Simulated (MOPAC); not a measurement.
# CH4AlSe (SMILES [CH3][Al][SeH]) at PM6, part 2 of 2

MOPAC 23.2.5. The steps go on from the part before.

**3. The singlet cation: the energy at PM6**

File input.mop:

```
DISP CHARGE=1 1SCF PM6 AUX(PRECISION=6) THREADS=1
CH4AlSe charge 1

C     -1.264906 1     0.367115 1    -0.310131 1
Al     0.191284 1    -0.474388 1     0.672955 1
Se     2.454347 1    -0.377723 1     0.038497 1
H     -1.299808 1    -0.046813 1    -1.322521 1
H     -1.082023 1     1.444423 1    -0.368860 1
H     -2.220880 1     0.189007 1     0.186451 1
H      2.824678 1    -1.191130 1     1.210490 1
```

Launch:

```console
$ mopac input.mop
```

input.out:

```text
MOPAC v23.2.5
PM6 CALCULATION RESULTS

 *  PM6        - The PM6 Hamiltonian to be used
 *
 *
 *
 *                 CHARGE ON SYSTEM = +1
 *
 *
 *
 *  1SCF       - DO 1 SCF AND THEN STOP
 *  THREADS=1  - MULTI-THREADING NOT USED
 *  AUX        - OUTPUT AUXILIARY INFORMATION
 *  DISP       - PRINT DISPERSION AND HYDROGEN BOND ENERGIES
DISP CHARGE=1 1SCF PM6 AUX(PRECISION=6) THREADS=1
 CH4AlSe charge 1

   ATOM   CHEMICAL          X               Y               Z
  NUMBER   SYMBOL      (ANGSTROMS)     (ANGSTROMS)     (ANGSTROMS)

     1       C         -1.26490600  *   0.36711500  *  -0.31013100  *
     2      Al          0.19128400  *  -0.47438800  *   0.67295500  *
     3      Se          2.45434700  *  -0.37772300  *   0.03849700  *
     4       H         -1.29980800  *  -0.04681300  *  -1.32252100  *
     5       H         -1.08202300  *   1.44442300  *  -0.36886000  *
     6       H         -2.22088000  *   0.18900700  *   0.18645100  *
     7       H          2.82467800  *  -1.19113000  *   1.21049000  *

          CARTESIAN COORDINATES

    NO.       ATOM           X           Y           Z

     1         C         -1.2649      0.3671     -0.3101
     2        Al          0.1913     -0.4744      0.6730
     3        Se          2.4543     -0.3777      0.0385
     4         H         -1.2998     -0.0468     -1.3225
     5         H         -1.0820      1.4444     -0.3689
     6         H         -2.2209      0.1890      0.1865
     7         H          2.8247     -1.1911      1.2105

           Empirical Formula: C H4 Al Se  =     7 atoms

      MOLECULAR POINT GROUP   :   Cs

      RHF CALCULATION, NO. OF DOUBLY OCCUPIED LEVELS = 8

 -------------------------------------------------------------------------------
 DISP CHARGE=1 1SCF PM6 AUX(PRECISION=6) THREADS=1
 CH4AlSe charge 1

     1SCF WAS SPECIFIED, SO BFGS WAS NOT USED
     SCF FIELD WAS ACHIEVED

                              PM6 CALCULATION

          FINAL HEAT OF FORMATION =        190.49386 KCAL/MOL =     797.02632 KJ/MOL

          TOTAL ENERGY            =      -8336.72955 KCAL/MOL = ELECTRONIC ENERGY + CORE-CORE REPULSION
          ENERGY OF ATOMS         =       8527.22341 KCAL/MOL
                              SUM =        190.49386 KCAL/MOL
          DISPERSION ENERGY       =          0.00000 KCAL/MOL
                              SUM =        190.49386 KCAL/MOL = FINAL HEAT OF FORMATION

          TOTAL ENERGY            =       -361.51481 EV
          ELECTRONIC ENERGY       =       -925.46026 EV
          CORE-CORE REPULSION     =        563.94545 EV
          COSMO AREA              =        121.46 SQUARE ANGSTROMS
          COSMO VOLUME            =        110.54 CUBIC ANGSTROMS

          IONIZATION POTENTIAL    =         13.345478 EV
          HOMO LUMO ENERGIES (EV) =        -13.345 -6.920
          NO. OF FILLED LEVELS    =          8
          MOLECULAR WEIGHT        =        121.9841         POINT GROUP:  Cs

          MOLECULAR DIMENSIONS (Angstroms)

            Atom       Atom       Distance
            H     7    H     6     5.33021
            H     4    H     5     1.78344
            H     6    H     5     1.40372

          SCF CALCULATIONS        =          1

          WALL-CLOCK TIME         =      0.004 SECONDS
          COMPUTATION TIME        =      0.005 SECONDS

   ATOM   CHEMICAL          X               Y               Z
  NUMBER   SYMBOL      (ANGSTROMS)     (ANGSTROMS)     (ANGSTROMS)

     1       C         -1.26490600  *   0.36711500  *  -0.31013100  *
     2      Al          0.19128400  *  -0.47438800  *   0.67295500  *
     3      Se          2.45434700  *  -0.37772300  *   0.03849700  *
     4       H         -1.29980800  *  -0.04681300  *  -1.32252100  *
     5       H         -1.08202300  *   1.44442300  *  -0.36886000  *
     6       H         -2.22088000  *   0.18900700  *   0.18645100  *
     7       H          2.82467800  *  -1.19113000  *   1.21049000  *

                             CARTESIAN COORDINATES

   1    C       -1.264906000     0.367115000    -0.310131000
   2   Al        0.191284000    -0.474388000     0.672955000
   3   Se        2.454347000    -0.377723000     0.038497000
   4    H       -1.299808000    -0.046813000    -1.322521000
   5    H       -1.082023000     1.444423000    -0.368860000
   6    H       -2.220880000     0.189007000     0.186451000
   7    H        2.824678000    -1.191130000     1.210490000

           Empirical Formula: C H4 Al Se  =     7 atoms

      MOLECULAR POINT GROUP   :   Cs

                  EIGENVALUES
 -29.37405 -26.90165 -18.93426 -18.66346 -18.53171 -18.08342 -15.96781 -13.34548
  -6.91993  -4.85493  -3.46672  -2.26110  -1.36005   1.31746   1.34265   2.29346
  84.87101  84.87773  85.83722  86.02922  86.66471

              NET ATOMIC CHARGES AND DIPOLE CONTRIBUTIONS

  ATOM NO.   TYPE          CHARGE      No. of ELECS.   s-Pop       p-Pop       d-Pop
    1          C          -0.649132        4.6491     1.12464     3.52449
    2         Al           0.917647        2.0824     1.08067     0.96584     0.03585
    3         Se           0.016228        5.9838     1.98747     3.99630
    4          H           0.213676        0.7863     0.78632
    5          H           0.213848        0.7862     0.78615
    6          H           0.199923        0.8001     0.80008
    7          H           0.087809        0.9122     0.91219
 DIPOLE           X         Y         Z       TOTAL
 POINT-CHG.    -5.574    -0.661     2.213     6.033
 HYBRID        -0.545    -0.838     1.407     1.726
 SUM           -6.119    -1.499     3.620     7.266

          ATOMIC ORBITAL ELECTRON POPULATIONS

     Atom    s        px        py        pz      x^2-y^2     xz        z^2       yz        xy
    1  C   1.12464   1.18256   1.18073   1.16120
    2 Al   1.08067   0.67678   0.16663   0.12242   0.00864   0.01022   0.00469   0.00267   0.00963
    3 Se   1.98747   1.10049   1.62341   1.27239
    4  H   0.78632
    5  H   0.78615
    6  H   0.80008
    7  H   0.91219

 *                    *
 * JOB ENDED NORMALLY *
 *                    *

 TOTAL JOB TIME:             0.00 SECONDS

 == MOPAC DONE ==
```

It took 0.02 s on 1 thread of Intel Xeon 6975P-C (Granite Rapids), shared host.

**4. Outcome**

This closing draws on all 2 parts.

Level: PM6.

```
                                          quantity           value
                     run 2, PM6: heat of formation   19.7 kcal/mol
            run 2, PM6: lowest harmonic wavenumber         88 cm⁻¹
           run 2, PM6: highest harmonic wavenumber       2783 cm⁻¹
                     run 2, PM6: zero-point energy    112.4 kJ/mol
                      singlet cation: total energy    -13.28542 Eh
                       singlet cation: HOMO energy       -13.35 eV
                       singlet cation: LUMO energy        -6.92 eV
                     singlet cation: HOMO–LUMO gap         6.43 eV
                 singlet cation: heat of formation  190.5 kcal/mol
vertical ionisation energy (to the singlet cation)        7.406 eV
```

In words: Removing an electron at fixed nuclei costs 7.41 eV (171 kcal/mol). Only the singlet of the ionised species was computed; a triplet could lie lower. All 15 modes (run 2, PM6) are real, so the shape is a minimum at this level.
